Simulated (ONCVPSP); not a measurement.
**Pseudopotential generation for actinium: ONCV, PBEsol**

Aim: build the potential from the settings below, then test how well it stands in for the atom: other configurations, scattering, ghost states and the plane-wave cutoff that it needs.

Program: ONCVPSP 4.0.1. Reference atom: PBEsol, scalar-relativistic, spherical and spin-unpolarised. All values are calculated.

## 1. The design

Typed settings, in words:

* element: actinium (Ac, Z = 89)
* type: optimised norm-conserving Vanderbilt (ONCV)
* frozen core: [Xe] 4f14 5d10
* valence charge: 11
* reference configuration: 6s2 6p6 6d1 7s1.75 (charge +0.25)
* partial waves: 6s+7s: rc 2.45 bohr, ncon 4, nbas 7, qcut 5.5 1/bohr, 2 projectors; 6p: rc 3.05 bohr, ncon 4, nbas 8, qcut 4.5 1/bohr, 3 projectors, debl 1.1 Ha; 6d: rc 3.20 bohr, ncon 3, nbas 7, qcut 2.7 1/bohr, 2 projectors, debl 2.3 Ha; f scattering state at 0.05 Ha: rc 2.60 bohr, ncon 5, nbas 8, qcut 4.9 1/bohr, 2 projectors, debl 0.8 Ha
* local potential: polynomial inside 1.75 bohr (lpopt 5, dvloc0 0 Ha)
* core correction: not asked for

The nodes and maxima of the atom's own shells, from an earlier all-electron run, set the scale for the radii.

All-electron outer shells of the reference configuration (PBEsol, scalar-relativistic, ld1.x):

```csv
shell,level (eV),outermost node (bohr),outermost maximum (bohr)
6s,-42.00,0.83,1.45
6p,-21.49,0.95,1.75
7s,-5.11,1.90,3.71
6d,-3.50,1.17,2.65
7p,-2.10,2.39,5.01
5f,-1.31,0.47,1.27
```

## 2. The generation run

Ac.dat

```
# ATOM AND REFERENCE CONFIGURATION
# atsym  z   nc   nv     iexc    psfile
  Ac 89.00   13    4  -116133      upf
#
#   n    l    f
    1    0    2.00
    2    0    2.00
    2    1    6.00
    3    0    2.00
    3    1    6.00
    3    2   10.00
    4    0    2.00
    4    1    6.00
    4    2   10.00
    4    3   14.00
    5    0    2.00
    5    1    6.00
    5    2   10.00
    6    0    2.00
    6    1    6.00
    6    2    1.00
    7    0    1.75
#
# PSEUDOPOTENTIAL AND OPTIMIZATION
# lmax
    3
#
#   l,   rc,      ep,       ncon, nbas, qcut
    0    2.45    0.00    4    7    5.50
    1    3.05    0.00    4    8    4.50
    2    3.20    0.00    3    7    2.70
    3    2.60    0.05    5    8    4.90
#
# LOCAL POTENTIAL
# lloc, lpopt,  rc(5),   dvloc0
    4    5    1.75    0.00
#
# VANDERBILT-KLEINMAN-BYLANDER PROJECTORs
# l, nproj, debl
    0    2    2.00
    1    3    1.10
    2    2    2.30
    3    2    0.80
#
# MODEL CORE CHARGE
# icmod, fcfact, rcfact
    0    0.00    0.00
#
# LOG DERIVATIVE ANALYSIS
# epsh1, epsh2, depsh
   -3.00    5.00    0.02
#
# OUTPUT GRID
# rlmax, drl
    6.00    0.01
#
# TEST CONFIGURATIONS
# ncnf
    4
# nvcnf
#   n    l    f
    4
    6    0    2.00
    6    1    6.00
    6    2    1.00
    7    0    2.00
#
    4
    6    0    2.00
    6    1    6.00
    6    2    1.00
    7    0    1.00
#
    4
    6    0    2.00
    6    1    6.00
    6    2    1.00
    7    0    0.00
#
    5
    6    0    2.00
    6    1    6.00
    6    2    0.00
    7    0    1.00
    5    3    1.00
#
```

Command:

```bash
$ oncvpsp.x < Ac.dat > Ac.out
```

Output in Ac.out (without the consistency checks and plot data):

```text
ONCVPSP  (Optimized Norm-Conservinng Vanderbilt PSeudopotential)
scalar-relativistic version 4.0.1

#   n    l    f        energy (Ha)
    1    0    2.00    -3.9355196E+03
    2    0    2.00    -7.2657461E+02
    2    1    6.00    -6.0991942E+02
    3    0    2.00    -1.8121480E+02
    3    1    6.00    -1.4856399E+02
    3    2   10.00    -1.1885348E+02
    4    0    2.00    -4.5049984E+01
    4    1    6.00    -3.4375555E+01
    4    2   10.00    -2.3166263E+01
    4    3   14.00    -1.1103633E+01
    5    0    2.00    -9.7059550E+00
    5    1    6.00    -6.4832343E+00
    5    2   10.00    -2.9934107E+00
    6    0    2.00    -1.5434265E+00
    6    1    6.00    -7.8962659E-01
    6    2    1.00    -1.2845350E-01
    7    0    1.75    -1.8769446E-01

Reference configufation results
  iterations    24
  all-electron total energy (Ha)   -2.56974016D+04

Begin loop to  construct optimized pseudo wave functions
and semi-local pseudopoentials for all angular momenta

Calculating optimized projector #   1

 for l=   0

    Fraction of norm inside rc  0.938980
    Optimizing pswf for qcut=   5.50 a_B^-1,  ecut=  15.11 Ha
    Residual kinetic energy error=  3.86D-07 Ha

    Energy error per electron        Cutoff
         Ha          eV             Ha
         0.01000     0.27211        7.45
         0.00100     0.02721        9.84
         0.00010     0.00272       11.61
         0.00001     0.00027       13.14

Calculating optimized projector #   2

 for l=   0

    Fraction of norm inside rc  0.072134
    Optimizing pswf for qcut=   5.50 a_B^-1,  ecut=  15.11 Ha
    Residual kinetic energy error=  5.64D-07 Ha

    Energy error per electron        Cutoff
         Ha          eV             Ha
         0.01000     0.27211        6.24
         0.00100     0.02721        9.19
         0.00010     0.00272       11.39
         0.00001     0.00027       13.18

   Wellstate for l =  1  n =  8
     eigenvalue =   0.3104
     asymptotic potential =   0.8104
     half-point radius =  8.7943

   Wellstate for l =  1  n =  9
     eigenvalue =   1.4104
     asymptotic potential =   1.9104
     half-point radius =  6.2072

Calculating optimized projector #   1

 for l=   1

    Fraction of norm inside rc  0.933979
    Optimizing pswf for qcut=   4.50 a_B^-1,  ecut=  10.13 Ha
    Residual kinetic energy error=  2.80D-07 Ha

    Energy error per electron        Cutoff
         Ha          eV             Ha
         0.01000     0.27211        2.94
         0.00100     0.02721        3.86
         0.00010     0.00272        6.29
         0.00001     0.00027        8.27

Calculating optimized projector #   2

 for l=   1

    Fraction of norm inside rc  0.103655
    Optimizing pswf for qcut=   4.50 a_B^-1,  ecut=  10.13 Ha
    Residual kinetic energy error=  2.27D-06 Ha

    Energy error per electron        Cutoff
         Ha          eV             Ha
         0.01000     0.27211        2.61
         0.00100     0.02721        3.87
         0.00010     0.00272        7.23
         0.00001     0.00027        9.10

Calculating optimized projector #   3

 for l=   1

    Fraction of norm inside rc  0.175076
    Optimizing pswf for qcut=   4.50 a_B^-1,  ecut=  10.13 Ha
    Residual kinetic energy error=  3.81D-05 Ha

    Energy error per electron        Cutoff
         Ha          eV             Ha
         0.01000     0.27211        3.65
         0.00100     0.02721        7.08
         0.00010     0.00272        9.36
         0.00001     0.00027       13.53

   Wellstate for l =  2  n =  9
     eigenvalue =   2.1715
     asymptotic potential =   2.6715
     half-point radius =  5.7176

Calculating optimized projector #   1

 for l=   2

    Fraction of norm inside rc  0.508332
    Optimizing pswf for qcut=   2.70 a_B^-1,  ecut=   3.64 Ha
    Residual kinetic energy error=  7.74D-04 Ha

    Energy error per electron        Cutoff
         Ha          eV             Ha
         0.01000     0.27211        2.51
         0.00100     0.02721        3.71
         0.00010     0.00272       10.23
         0.00001     0.00027       20.26

Calculating optimized projector #   2

 for l=   2

    Fraction of norm inside rc  0.207246
    Optimizing pswf for qcut=   2.70 a_B^-1,  ecut=   3.64 Ha
    Residual kinetic energy error=  1.00D-01 Ha

    Energy error per electron        Cutoff
         Ha          eV             Ha
         0.01000     0.27211        4.33
         0.00100     0.02721        7.48
         0.00010     0.00272       21.35
         0.00001     0.00027       27.76

WARNING wellstate: localized bound state found for n= 5 l= 3
WARNING this state with energy -0.04801411
WARNING will be used for the first projector

   Wellstate for l =  3  n =  7
     eigenvalue =   0.7520
     asymptotic potential =   1.2520
     half-point radius =  7.0673

Calculating optimized projector #   1

 for l=   3

    Fraction of norm inside rc  0.761166
    Optimizing pswf for qcut=   4.90 a_B^-1,  ecut=  12.03 Ha
    Residual kinetic energy error=  1.90D-02 Ha

    Energy error per electron        Cutoff
         Ha          eV             Ha
         0.01000     0.27211       14.82
         0.00100     0.02721       34.34
         0.00010     0.00272       39.44
         0.00001     0.00027       45.02

Calculating optimized projector #   2

 for l=   3

    Fraction of norm inside rc  0.110454
    Optimizing pswf for qcut=   4.90 a_B^-1,  ecut=  12.03 Ha
    Residual kinetic energy error=  1.78D-02 Ha

    Energy error per electron        Cutoff
         Ha          eV             Ha
         0.01000     0.27211       12.95
         0.00100     0.02721       23.92
         0.00010     0.00272       41.78
         0.00001     0.00027       47.64

Construct Vanderbilt / Kleinmman-Bylander projectors

B matrix Hermiticity error, ll=   0
   1   2    1.1704E-04

  Orthonormal projector coefficients  6.9680E+00  8.5799E-01

B matrix Hermiticity error, ll=   1
   1   2   -6.9626E-05
   1   3    1.6340E-04
   2   3    4.2603E-05

  Orthonormal projector coefficients  5.7083E+00  1.3167E+00  1.7345E-01

B matrix Hermiticity error, ll=   2
   1   2    8.8298E-05

  Orthonormal projector coefficients  4.5708E+00  9.2568E-01

B matrix Hermiticity error, ll=   3
   1   2   -6.7574E-05

  Orthonormal projector coefficients -3.8493E+00 -2.1981E+00

Pseudoatom total energy  -29.783344

Diagnostic tests using Vanderbilt-Kleinman-Bylander pseudopotentials
  1 or more projectors used as specified by nproj input data

   l    rcore       rmatch      e in        delta e   norm test  slope test

   0   2.4535569   2.5280522  -1.5434265   0.0000002   1.0001187   1.0001151
   0   2.4535569   2.5280522  -0.1876945   0.0000014   1.0000277   1.0000243

   1   3.0614095   3.1543605  -0.7896266   0.0000000   1.0000830   1.0000831
   1   3.0614095   3.1543605   0.3103734   0.0000044   1.0001207   1.0001207
   1   3.0614095   3.1543605   1.4103734   0.0000068   1.0001727   1.0001727

   2   3.2114804   3.3089879  -0.1284535  -0.0000182   0.9999906   0.9996949
   2   3.2114804   3.3089879   2.1715465  -0.0000281   1.0001540   1.0001540

   3   2.6048094   2.6838970  -0.0480141   0.0000005   1.0000912   1.0000848
   3   2.6048094   2.6838970   0.7519859   0.0000092   1.0001737   1.0001737

 Testing for bound ghosts
   n   l    E NL Schr. Eq   E Basis Diag.   E Cutoff

   1   0       -1.543426       -1.543426     31.64
   2   0       -0.187693       -0.171391     31.64

   2   1       -0.789627       -0.789626     42.37

   3   2       -0.128472       -0.127512     24.97

   4   3       -0.048014       -0.046588     57.30

 Testing for highly-localized positive-energy ghosts
       l    <radius>/rc     E Basis Diag.   E Cutoff

       0        0.227542        0.896517     31.64  WARNING - GHOST(+)

       1        0.675755        4.731552     42.37  WARNING - GHOST(+)

       2        0.843673        5.831443     24.97  WARNING - GHOST(+)

Test configuration 0

   n   l     f        eae           eps        diff
   1   0  2.0000-3935.51956614
   2   0  2.0000 -726.57461268
   2   1  6.0000 -609.91942102
   3   0  2.0000 -181.21480148
   3   1  6.0000 -148.56399289
   3   2 10.0000 -118.85348475
   4   0  2.0000  -45.04998412
   4   1  6.0000  -34.37555524
   4   2 10.0000  -23.16626339
   4   3 14.0000  -11.10363305
   5   0  2.0000   -9.70595504
   5   1  6.0000   -6.48323428
   5   2 10.0000   -2.99341065
   6   0  2.0000   -1.54342646   -1.54342624    2.16D-07
   6   1  6.0000   -0.78962659   -0.78962655    4.01D-08
   6   2  1.0000   -0.12845350   -0.12847168   -1.82D-05
   7   0  1.7500   -0.18769446   -0.18769302    1.44D-06

    Total energies and differences
      AE_ref= -2.56974016D+04  AE_tst= -2.56974016D+04  dif=  0.00D+00
      PS_ref= -2.97833444D+01  PS_tst= -2.97833444D+01  dif=  7.11D-15
      PSP excitation error= -7.11D-15

Test configuration 1

   n   l     f        eae           eps        diff
   1   0  2.0000-3935.46954527
   2   0  2.0000 -726.52471717
   2   1  6.0000 -609.86952548
   3   0  2.0000 -181.16489511
   3   1  6.0000 -148.51408653
   3   2 10.0000 -118.80358663
   4   0  2.0000  -45.00007590
   4   1  6.0000  -34.32564960
   4   2 10.0000  -23.11636200
   4   3 14.0000  -11.05373150
   5   0  2.0000   -9.65609187
   5   1  6.0000   -6.43339171
   5   2 10.0000   -2.94362608
   6   0  2.0000   -1.49378079   -1.49369480    8.60D-05
   6   1  6.0000   -0.74011725   -0.74008327    3.40D-05
   6   2  1.0000   -0.08342064   -0.08344570   -2.51D-05
   7   0  2.0000   -0.14605582   -0.14604900    6.82D-06

    Total energies and differences
      AE_ref= -2.56974016D+04  AE_tst= -2.56974433D+04  dif= -4.17D-02
      PS_ref= -2.97833444D+01  PS_tst= -2.98250304D+01  dif= -4.17D-02
      PSP excitation error=  1.19D-05

Test configuration 2

   n   l     f        eae           eps        diff
   1   0  2.0000-3935.68504656
   2   0  2.0000 -726.73965718
   2   1  6.0000 -610.08446339
   3   0  2.0000 -181.37986086
   3   1  6.0000 -148.72905089
   3   2 10.0000 -119.01851887
   4   0  2.0000  -45.21501683
   4   1  6.0000  -34.54057355
   4   2 10.0000  -23.33126348
   4   3 14.0000  -11.26863159
   5   0  2.0000   -9.87072812
   5   1  6.0000   -6.64789949
   5   2 10.0000   -3.15780816
   6   0  2.0000   -1.70698800   -1.70725025   -2.62D-04
   6   1  6.0000   -0.95213444   -0.95224428   -1.10D-04
   6   2  1.0000   -0.27475934   -0.27474423    1.51D-05
   7   0  1.0000   -0.32005255   -0.32008085   -2.83D-05

    Total energies and differences
      AE_ref= -2.56974016D+04  AE_tst= -2.56972118D+04  dif=  1.90D-01
      PS_ref= -2.97833444D+01  PS_tst= -2.95935234D+01  dif=  1.90D-01
      PSP excitation error= -6.18D-05

Test configuration 3

   n   l     f        eae           eps        diff
   1   0  2.0000-3935.93592602
   2   0  2.0000 -726.98979109
   2   1  6.0000 -610.33458763
   3   0  2.0000 -181.62997802
   3   1  6.0000 -148.97916289
   3   2 10.0000 -119.26859974
   4   0  2.0000  -45.46502090
   4   1  6.0000  -34.79054155
   4   2 10.0000  -23.58119312
   4   3 14.0000  -11.51855450
   5   0  2.0000  -10.12007483
   5   1  6.0000   -6.89698598
   5   2 10.0000   -3.40630549
   6   0  2.0000   -1.95325664   -1.95389543   -6.39D-04
   6   1  6.0000   -1.19506475   -1.19534066   -2.76D-04
   6   2  1.0000   -0.48996283   -0.48984017    1.23D-04

    Total energies and differences
      AE_ref= -2.56974016D+04  AE_tst= -2.56967988D+04  dif=  6.03D-01
      PS_ref= -2.97833444D+01  PS_tst= -2.91803598D+01  dif=  6.03D-01
      PSP excitation error= -2.26D-04

Test configuration 4

   n   l     f        eae           eps        diff
   1   0  2.0000-3935.57473656
   2   0  2.0000 -726.62351708
   2   1  6.0000 -609.96888967
   3   0  2.0000 -181.25505796
   3   1  6.0000 -148.60428295
   3   2 10.0000 -118.89434430
   4   0  2.0000  -45.09094946
   4   1  6.0000  -34.41670929
   4   2 10.0000  -23.20738419
   4   3 14.0000  -11.14386793
   5   0  2.0000   -9.74658609
   5   1  6.0000   -6.52576669
   5   2 10.0000   -3.04197938
   6   0  2.0000   -1.62786947   -1.62893700   -1.07D-03
   6   1  6.0000   -0.89156550   -0.88897247    2.59D-03
   7   0  1.0000   -0.30238007   -0.30128407    1.10D-03
   5   3  1.0000   -0.13972157   -0.14543156   -5.71D-03

    Total energies and differences
      AE_ref= -2.56974016D+04  AE_tst= -2.56971241D+04  dif=  2.78D-01
      PS_ref= -2.97833444D+01  PS_tst= -2.95086646D+01  dif=  2.75D-01
      PSP excitation error=  2.84D-03
```

It took 5.3 s on 1 thread of Intel Xeon 6975P-C, shared host.

The projector energies used in the f channel were -0.048, 0.752 Ha; the program set a typed value aside.

All-electron and pseudo partial waves u(r) = r·R(r), from the program's wave files:

```
r (bohr)    6p AE   6p PS
   0.160  -0.0810  0.0170
   0.320   0.2582  0.0663
   0.480  -0.2145  0.1437
   0.640  -0.4446  0.2423
   0.800  -0.2961  0.3533
   0.960   0.0195  0.4671
   1.120   0.3367  0.5739
   1.280   0.5825  0.6650
   1.440   0.7413  0.7336
   1.600   0.8224  0.7756
   1.760   0.8435  0.7898
   1.920   0.8221  0.7777
   2.080   0.7735  0.7435
   2.240   0.7095  0.6924
   2.400   0.6385  0.6305
   2.560   0.5663  0.5634
   2.720   0.4966  0.4959
   2.880   0.4317  0.4316
   3.040   0.3726  0.3726
   3.200   0.3198  0.3198
   3.360   0.2733  0.2732
   3.520   0.2326  0.2326
   3.680   0.1973  0.1973
   3.840   0.1670  0.1669
   4.000   0.1409  0.1409
   4.160   0.1187  0.1187
```

## 3. The configuration tests of the same run

The tests as a table, with energies relative to 6s2 6p6 6d1 7s1.75.

| valence configuration | charge | ΔE all-electron (eV) | error AE − PS (meV) |
| --- | --- | --- | --- |
| 6s2 6p6 6d1 7s2 | 0 | -1.134 | +0.3 |
| 6s2 6p6 6d1 7s1 | +1 | 5.164 | -1.7 |
| 6s2 6p6 6d1 7s0 | +2 | 16.402 | -6.1 |
| 5f1 6s2 6p6 6d0 7s1 | +1 | 7.552 | +77 |

## 4. Logarithmic derivatives

Taken from the files of the generation run. The phase is arctan(r·R′/R) of the radial function R, unwrapped, with energies in Ha. A pole is an energy at which the radial function vanishes at the test radius. The pseudo phase is shifted by a multiple of π to meet the all-electron one at the reference energy. Levels narrower than the energy grid can be missing from the poles. The last column is the largest difference on the grid between −0.5 and +0.5 Ha.

| channel | radius (bohr) | reference (Ha) | poles AE | poles PS | window around the reference with phases within 0.05 rad (Ha) | largest difference near zero (rad) |
| --- | --- | --- | --- | --- | --- | --- |
| s | 2.48 | -0.19 | -1.29, 3.28 | -1.29, 0.89, 3.26 | below 0.8 | 0.001 |
| p | 3.10 | -0.79 | -0.64, 2.12 | -0.64, 2.12, 4.74 | below 3.6 | 0.000 |
| d | 3.25 | -0.13 | 0.34, 2.96 | 0.34, 2.96 | below 4.4 | 0.000 |
| f | 2.64 | -0.05 | 0.17, 2.94 | 0.17, 2.90 | below 4.8 | 0.001 |

Phases (rad) along the scan:

```
E (Ha)    s AE    s PS    f AE    f PS
 -2.98   1.292   1.292   1.390   1.390
 -2.54   1.211   1.211   1.373   1.373
 -2.10   0.942   0.942   1.349   1.349
 -1.66  -1.067  -1.067   1.315   1.315
 -1.22  -1.608  -1.608   1.259   1.259
 -0.78  -1.759  -1.759   1.142   1.141
 -0.34  -1.904  -1.904   0.590   0.589
  0.10  -2.184  -2.184  -1.483  -1.483
  0.54  -3.080  -3.085  -1.883  -1.883
  0.98  -4.108  -7.227  -2.617  -2.617
  1.42  -4.422  -7.561  -4.111  -4.114
  1.86  -4.549  -7.690  -4.481  -4.483
  2.30  -4.619  -7.761  -4.611  -4.614
  2.74  -4.667  -7.809  -4.685  -4.689
  3.18  -4.705  -7.848  -4.745  -4.750
  3.62  -4.738  -7.883  -4.809  -4.816
  4.06  -4.773  -7.920  -4.907  -4.918
  4.50  -4.814  -7.967  -5.173  -5.187
  4.94  -4.871  -8.041  -6.742  -6.622
```

## 5. Convergence and ghost test

Read off the output, the cutoffs (Ha) at which the residual kinetic energy of the hardest occupied pseudo-wave falls to 1 and 0.1 mHa per electron: 9.8 Ha and 12 Ha.

The program's own ghost test: no bound ghost flagged; GHOST(+) flagged for s at 24.4 eV, p at 128.8 eV, d at 158.7 eV.

Cutoff (Ha) at which the first wave of each channel reaches a given error (Ha per electron):

```
  error     s    p     d     f
1.0e-02   7.5  2.9   2.5  14.8
3.2e-03   8.7  3.4   3.1  29.5
1.0e-03   9.8  3.9   3.7  34.3
3.2e-04  10.7  4.3   4.4  37.2
1.0e-04  11.6  6.3  10.2  39.4
3.2e-05  12.5  7.4  16.5  42.0
1.0e-05  13.1  8.3  20.3  45.0
```

## 6. Summary of results

| quantity | value |
| --- | --- |
| cutoffs for 1 and 0.1 mHa per electron, occupied waves | 9.8 Ha and 12 Ha |
| bound ghosts | none found |
| GHOST(+) flags | s at 24 eV, p at 129 eV, d at 159 eV |
| largest test error (AE − PS) | +77 meV, for 5f1 6s2 6p6 6d0 7s1 |
| largest phase difference near zero energy, channels read | 0.001 rad |
| projector energies reset by the program | f: -0.048, 0.752 Ha |

The worst unpolarised test, 5f1 6s2 6p6 6d0 7s1, is off by 77 meV on 7.6 eV; by total energies transferability rates as fair. By its cutoff, 9.8 Ha for the looser tolerance, it is soft on the atom at that tolerance. That counts occupied waves only; other projectors can need more. The program's ghost test flags no bound state. Near zero energy the phases of the channels with partial waves agree within 0.001 rad. The pseudo curves have a pole with no partner nearby in the atom's: s at 0.89 Ha. At positive energy that is a spurious or a displaced resonance. The program also flags highly localised states, GHOST(+) (s, p, d). All of this concerns the isolated atom, not yet a solid.
